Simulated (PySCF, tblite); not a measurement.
**C₄H₁₀ClGeN: geometry, infrared bands and NMR shifts**

Aim: predict the infrared bands and NMR shifts of C₄H₁₀ClGeN (`C[C@@H]1C[CH2][Ge@]1([NH2])[Cl]`).

The runs use tblite 0.8.0 and PySCF 2.14.0, with density-fitted response routines of our own; the level of theory stands in each step. All values are computed, except where a source is named. Atoms count from 0, in the outputs and in this text.

## (1) Starting geometry

17 atoms, charge 0, multiplicity 1; geometry from: force field or distance geometry start.

Bonds of the start (Å): C0–C1 1.52, C1–C2 1.55, C2–C3 1.52, C3–Ge4 1.92, Ge4–N5 1.87, Ge4–Cl6 2.16, Ge4–C1 1.95, C0–H7 1.11, C0–H8 1.11, C0–H9 1.11, C1–H10 1.10, C2–H11 1.12, C2–H12 1.10, C3–H13 1.12, C3–H14 1.12, N5–H15 1.05, N5–H16 1.04.

## (2) Relaxing the molecule with GFN2-xTB

The job: settings as JSON, then the geometry in Å.

```
{"job": {"kind": "relax", "xc": "GFN2-xTB", "basis": "xTB"}, "charge": 0, "multiplicity": 1}
C     -1.929300     0.811300     0.046500
C     -0.711800     0.134900    -0.553500
C     -0.551400    -1.342100    -0.113700
C      0.752800    -1.184000     0.646600
Ge     0.929300     0.704300     0.325900
N      2.297900     1.132000    -0.870900
Cl     0.732800     1.985900     2.052900
H     -2.850400     0.382600    -0.393600
H     -1.970300     0.680700     1.151500
H     -1.914500     1.898000    -0.182200
H     -0.652900     0.252200    -1.648400
H     -1.387200    -1.693100     0.545400
H     -0.443700    -2.003100    -0.988500
H      1.586100    -1.768800     0.188900
H      0.626400    -1.393200     1.740600
H      3.196400     0.999200    -0.337100
H      2.283000     0.415000    -1.620400
```

The run is started by

```sh
OMP_NUM_THREADS=1 python probes_run.py task.json out
```

This one command runs all jobs of the session in turn.

Log:

```text
step      E/eV     max force
  0    -627.47211    3.066
  1    -627.70456    0.742
  2    -627.77810    0.824
  3    -627.84720    0.697
  4    -627.91224    0.551
  5    -627.95417    0.485
  6    -627.97889    0.369
  7    -627.99518    0.324
  8    -628.00876    0.355
  9    -628.02050    0.281
 10    -628.03018    0.220
 11    -628.03886    0.222
 12    -628.04895    0.290
 13    -628.06174    0.347
 14    -628.07435    0.320
 15    -628.08316    0.193
 16    -628.08830    0.159
 17    -628.09181    0.135
 18    -628.09517    0.186
 19    -628.09862    0.176
 20    -628.10163    0.190
 21    -628.10378    0.123
 22    -628.10534    0.091
 23    -628.10672    0.095
 24    -628.10815    0.140
 25    -628.10953    0.123
 26    -628.11062    0.063
 27    -628.11142    0.063
 28    -628.11218    0.087
 29    -628.11306    0.103
 30    -628.11406    0.076
 31    -628.11506    0.069
 32    -628.11601    0.071
 33    -628.11697    0.088
 34    -628.11792    0.086
 35    -628.11876    0.061
 36    -628.11952    0.068
 37    -628.12023    0.086
 38    -628.12085    0.075
 39    -628.12124    0.041
 40    -628.12144    0.027
 41    -628.12161    0.033
 42    -628.12183    0.047
 43    -628.12210    0.047
 44    -628.12237    0.035
 45    -628.12258    0.026
 46    -628.12275    0.032
 47    -628.12292    0.036
 48    -628.12311    0.029
 49    -628.12326    0.026
 50    -628.12338    0.026
 51    -628.12350    0.026
 52    -628.12362    0.032
 53    -628.12373    0.028
 54    -628.12383    0.031
 55    -628.12391    0.028
 56    -628.12398    0.019
 57    -628.12405    0.021
 58    -628.12412    0.019
 59    -628.12419    0.024
 60    -628.12425    0.022
 61    -628.12432    0.021
 62    -628.12439    0.023
 63    -628.12444    0.017
 64    -628.12448    0.017
 65    -628.12452    0.014
 66    -628.12456    0.016
 67    -628.12460    0.017
 68    -628.12464    0.016
 69    -628.12467    0.015
 70    -628.12469    0.011
 71    -628.12471    0.012
 72    -628.12473    0.022
 73    -628.12477    0.031
 74    -628.12484    0.033
 75    -628.12491    0.023
 76    -628.12497    0.019
 77    -628.12502    0.020
 78    -628.12508    0.035
 79    -628.12517    0.045
 80    -628.12529    0.038
 81    -628.12540    0.022
 82    -628.12546    0.017
 83    -628.12553    0.023
 84    -628.12559    0.022
 85    -628.12563    0.014
 86    -628.12565    0.015
 87    -628.12566    0.012
 88    -628.12568    0.013
 89    -628.12570    0.011
 90    -628.12571    0.009
```

Step by step: (not every step is listed)

| step | energy from step 0 (eV) | largest force (eV/Å) |
| --- | --- | --- |
| 0 | 0.0000 | 3.0658 |
| 1 | -0.2324 | 0.7417 |
| 2 | -0.3060 | 0.8238 |
| 3 | -0.3751 | 0.6969 |
| 4 | -0.4401 | 0.5513 |
| 5 | -0.4821 | 0.4849 |
| 6 | -0.5068 | 0.3690 |
| 7 | -0.5231 | 0.3243 |
| 8 | -0.5367 | 0.3548 |
| 15 | -0.6110 | 0.1933 |
| 22 | -0.6332 | 0.0909 |
| 29 | -0.6409 | 0.1033 |
| 36 | -0.6474 | 0.0678 |
| 43 | -0.6500 | 0.0467 |
| 50 | -0.6513 | 0.0257 |
| 57 | -0.6519 | 0.0212 |
| 64 | -0.6524 | 0.0172 |
| 71 | -0.6526 | 0.0116 |
| 78 | -0.6530 | 0.0346 |
| 85 | -0.6535 | 0.0137 |
| 86 | -0.6535 | 0.0149 |
| 87 | -0.6535 | 0.0124 |
| 88 | -0.6536 | 0.0133 |
| 89 | -0.6536 | 0.0107 |
| 90 | -0.6536 | 0.0094 |

Distances of close pairs at the start and the end, largest changes first:

| bond | before (Å) | after (Å) | change (Å) |
| --- | --- | --- | --- |
| C3–Ge4 | 1.923 | 2.040 | +0.116 |
| C1–Ge4 | 1.947 | 2.040 | +0.093 |
| N5–H15 | 1.054 | 1.010 | -0.044 |
| C3–H14 | 1.121 | 1.087 | -0.034 |
| C2–H11 | 1.121 | 1.089 | -0.031 |
| Ge4–Cl6 | 2.160 | 2.128 | -0.031 |
| C3–H13 | 1.116 | 1.087 | -0.029 |
| N5–H16 | 1.037 | 1.009 | -0.028 |

The final coordinates are the input of the step that follows.

## (3) Vibrational analysis with GFN2-xTB

The job: settings as JSON, then the geometry in Å.

```
{"job": {"kind": "ir", "xc": "GFN2-xTB", "basis": "xTB"}, "charge": 0, "multiplicity": 1}
C     -1.997586     0.796837     0.056815
C     -0.777093     0.140023    -0.560616
C     -0.576884    -1.334070    -0.134569
C      0.694838    -1.341280     0.734859
Ge     1.025674     0.616285     0.267819
N      2.377509     1.176667    -0.849220
Cl     1.104715     2.016010     1.869085
H     -2.912689     0.330838    -0.309281
H     -1.973054     0.706509     1.141951
H     -2.026225     1.855173    -0.196221
H     -0.825222     0.246308    -1.645349
H     -1.440200    -1.698642     0.420828
H     -0.447165    -1.969257    -1.010120
H      1.434517    -2.072205     0.416953
H      0.482219    -1.516793     1.786044
H      3.218982     1.516492    -0.406077
H      2.630667     0.543135    -1.592810
```

Log:

```text
mode    cm-1     km/mol
  1     -49.6      0.40
  2      70.3      1.77
  3     103.9      4.07
  4     136.2      6.45
  5     158.1      7.12
  6     165.3     21.45
  7     234.1      0.41
  8     240.5      7.45
  9     317.9      5.49
 10     361.4     35.19
 11     406.9     51.36
 12     472.8    198.52
 13     521.8    109.75
 14     605.3     31.33
 15     636.1     75.35
 16     687.0      6.35
 17     738.5     94.80
 18     843.0      9.52
 19     902.8      3.49
 20     976.6     12.03
 21    1007.0      2.72
 22    1026.1      2.22
 23    1100.9      2.72
 24    1116.6      8.72
 25    1151.2      5.25
 26    1173.7     11.56
 27    1213.2      0.04
 28    1275.9      0.24
 29    1300.1      1.27
 30    1408.7      1.62
 31    1450.1      1.01
 32    1465.9     32.99
 33    1487.0      0.72
 34    1496.7      3.93
 35    1499.8      2.04
 36    2949.1     30.61
 37    2983.2     10.86
 38    2993.7      9.73
 39    2997.2     80.64
 40    3002.6     74.81
 41    3010.0      4.74
 42    3013.0     70.38
 43    3022.1     25.57
 44    3426.0      4.62
 45    3462.9      1.23
```

Which atoms move in the most intense modes:

| cm⁻¹ | km/mol | atoms |
| --- | --- | --- |
| 407 | 51.4 | Ge4 30 %, C1 17 %, C2 14 % |
| 473 | 198.5 | N5 41 %, H16 22 %, H15 21 % |
| 522 | 109.8 | C1 32 %, C3 25 %, Ge4 15 % |
| 636 | 75.3 | H14 20 %, N5 17 %, H13 13 %, C3 11 % |
| 738 | 94.8 | H15 41 %, H16 40 %, N5 11 % |
| 2997 | 80.6 | H11 34 %, H7 27 %, H13 24 % |
| 3003 | 74.8 | H12 43 %, H13 34 % |
| 3013 | 70.4 | H14 41 %, H8 41 % |

## (4) NMR shieldings: PBE0/pcSseg-1

Settings changed since step 3:

```diff
@@ -1,2 +1,2 @@
-{"job": {"kind": "ir", "xc": "GFN2-xTB", "basis": "xTB"}, "charge": 0, "multiplicity": 1}
+{"job": {"kind": "nmr", "xc": "PBE0", "basis": "pcSseg-1"}, "charge": 0, "multiplicity": 1}
 C     -1.997586     0.796837     0.056815
```

With the program's defaults for keys left out, this is: GIAO PBE0/pcSseg-1 NMR shielding, non-relativistic, gas phase.

Log:

```text
coarse grid: 64296 points
cycle   1  E = -2749.3835669932  dE = -5.599e-02  |g| = 1.034e+00  |ddm| = 3.815e+00
cycle   2  E = -2749.3027227983  dE =  8.084e-02  |g| = 1.206e+00  |ddm| = 1.413e+00
cycle   3  E = -2749.5067109989  dE = -2.040e-01  |g| = 1.035e-01  |ddm| = 9.165e-01
cycle   4  E = -2749.5086017114  dE = -1.891e-03  |g| = 4.282e-02  |ddm| = 1.265e-01
cycle   5  E = -2749.5090018643  dE = -4.002e-04  |g| = 9.017e-03  |ddm| = 4.156e-02
cycle   6  E = -2749.5090197791  dE = -1.791e-05  |g| = 2.935e-03  |ddm| = 1.216e-02
cycle   7  E = -2749.5090217139  dE = -1.935e-06  |g| = 7.547e-04  |ddm| = 3.247e-03
final grid: 134328 points
cycle   8  E = -2749.5090396306  dE =  4.704e-08  |g| = 1.030e-03  |ddm| = 2.633e-03
cycle   9  E = -2749.5090393145  dE =  3.161e-07  |g| = 1.536e-03  |ddm| = 2.306e-03
cycle  10  E = -2749.5090398919  dE = -5.774e-07  |g| = 1.158e-04  |ddm| = 1.390e-03
cycle  11  E = -2749.5090398951  dE = -3.157e-09  |g| = 1.849e-05  |ddm| = 1.176e-04
cycle  12  E = -2749.5090398951  dE = -5.457e-11  |g| = 3.950e-06  |ddm| = 1.684e-05
converged SCF energy = -2749.5090398951

GIAO shielding tensors (ppm)
atom      isotropic    diamagn.    paramagn.     s11        s22        s33       span
  0 C      166.864     245.569     -78.705    149.450    168.578    182.564     33.114
  1 C      122.362     250.451    -128.089     51.641    147.741    167.704    116.062
  2 C      158.148     249.881     -91.734    137.353    159.698    177.392     40.039
  3 C      139.345     253.316    -113.971     76.194    159.251    182.589    106.395
  4 Ge    1212.075    2755.543   -1543.469   1101.793   1194.723   1339.708    237.915
  5 N      231.074     318.385     -87.311    191.754    238.983    262.484     70.730
  6 Cl     935.025    1149.070    -214.045    861.387    908.345   1035.341    173.954
  7 H       30.287      28.808       1.479     25.410     27.495     37.957     12.547
  8 H       30.083      30.248      -0.165     25.914     30.542     33.794      7.880
  9 H       30.297      29.009       1.289     25.317     28.300     37.275     11.958
 10 H       28.365      32.810      -4.445     25.817     26.486     32.793      6.976
 11 H       30.301      31.670      -1.370     26.228     28.697     35.977      9.749
 12 H       29.636      31.794      -2.158     25.430     27.613     35.866     10.436
 13 H       29.154      30.983      -1.828     24.058     27.770     35.635     11.578
 14 H       28.766      30.879      -2.114     24.314     27.415     34.569     10.255
 15 H       30.745      29.539       1.206     22.583     27.395     42.257     19.673
 16 H       31.082      31.990      -0.908     22.893     27.004     43.348     20.455
```

Run time: 36 s. Hardware: 1 thread of Arm Neoverse V2, shared host; peak memory 0.84 GiB.

The references, computed at this level on geometries of the same kind, shield at (ppm): 1H TMS 31.72, 13C TMS 186.9, 15N NH3 267.7, 73Ge GeMe4 1331, 35Cl HCl 950. Their shielding less the atom's gives the shift. The references are single molecules in the gas phase, so shifts against H2O, NH3, PH3, H3PO4 or CFCl3 are not on the usual liquid scales and can be off by tens of ppm. Atoms listed in one row are averaged.

| atoms | environment | σ (ppm) | δ (ppm) |
| --- | --- | --- | --- |
| C1 | sp3 CH bonded to Ge | 122.4 | 64.6 |
| C3 | sp3 CH2 bonded to Ge | 139.3 | 47.6 |
| C2 | sp3 CH2 in a ring | 158.1 | 28.8 |
| C0 | methyl carbon | 166.9 | 20.1 |
| H10 | hydrogen on an sp3 CH bonded to Ge | 28.37 | 3.35 |
| H14 | hydrogen on an sp3 CH2 bonded to Ge | 28.77 | 2.95 |
| H13 | hydrogen on an sp3 CH2 bonded to Ge | 29.15 | 2.56 |
| H12 | hydrogen on an sp3 CH2 in a ring | 29.64 | 2.08 |
| H7, H8, H9 | hydrogen on a methyl carbon | 30.22 | 1.49 |
| H11 | hydrogen on an sp3 CH2 in a ring | 30.30 | 1.42 |
| H15, H16 | hydrogen on a nitrogen bonded to Ge | 30.91 | 0.80 |
| Ge4 | germanium bonded to 2 C, Cl, N, in a 4-membered ring | 1212 | 119 |
| N5 | nitrogen bonded to Ge, 2 H | 231.1 | 36.7 |
| Cl6 | chlorine bonded to Ge | 935 | 15 |

The run also stored atomic charges by several schemes (e):

| atoms | Mulliken | IAO | Hirshfeld | ESP fit |
| --- | --- | --- | --- | --- |
| C0 | -0.19 | -0.41 | -0.12 | -0.61 |
| C1 | -0.58 | -0.33 | -0.09 | 0.22 |
| C2 | -0.13 | -0.26 | -0.08 | -0.04 |
| C3 | -0.47 | -0.53 | -0.16 | -0.39 |
| Ge4 | 1.03 | 0.98 | 0.44 | 0.49 |
| N5 | -0.66 | -0.79 | -0.33 | -0.98 |
| Cl6 | -0.35 | -0.31 | -0.16 | -0.21 |

Mayer bond orders: C0–C1 1.02, C1–C2 0.94, C2–C3 0.99, C3–Ge4 0.91, Ge4–N5 0.97, Ge4–Cl6 0.92, Ge4–C1 0.88.

Ring of atoms C1, C2, C3, Ge4: NICS(0) -1.3, NICS(1) -0.9, NICS(1)zz 3.7 ppm (means of both faces).

## (5) Results

```
                                                              quantity                                         value
                             strongest single infrared mode (GFN2-xTB)                          473 cm⁻¹, 199 km/mol
                                          zero-point energy (GFN2-xTB)                                 83.8 kcal/mol
                                13C shifts against TMS (PBE0/pcSseg-1)                    64.6, 47.6, 28.8, 20.1 ppm
1H shifts against TMS (PBE0/pcSseg-1, means over atoms taken as alike)  3.35, 2.95, 2.56, 2.08, 1.49, 1.42, 0.80 ppm
                             73Ge shifts against GeMe4 (PBE0/pcSseg-1)                                       119 ppm
                                15N shifts against NH3 (PBE0/pcSseg-1)                                      36.7 ppm
                               35Cl shifts against HCl (PBE0/pcSseg-1)                                        15 ppm
```

**Reading.** The optimisation took 90 steps and gained 0.654 eV; among the close pairs (by a distance rule), C3–Ge4 changed most, from 1.923 to 2.040 Å. The lowest mode is imaginary (50i cm⁻¹), so the xTB geometry is not a minimum. The strongest single mode, at 473 cm⁻¹, has its largest shares on N5, H16 and H15 (the list is cut at 3 atoms). Unscaled tight-binding wavenumbers are off by several per cent, some by more. Its intensities can rank the bands wrongly. At PBE0/pcSseg-1: The widest tensor belongs to Ge4: span 238 ppm, with a paramagnetic part of -1543 ppm. Spin-orbit coupling is left out, which matters for shieldings and couplings at and beside the heavy atoms.
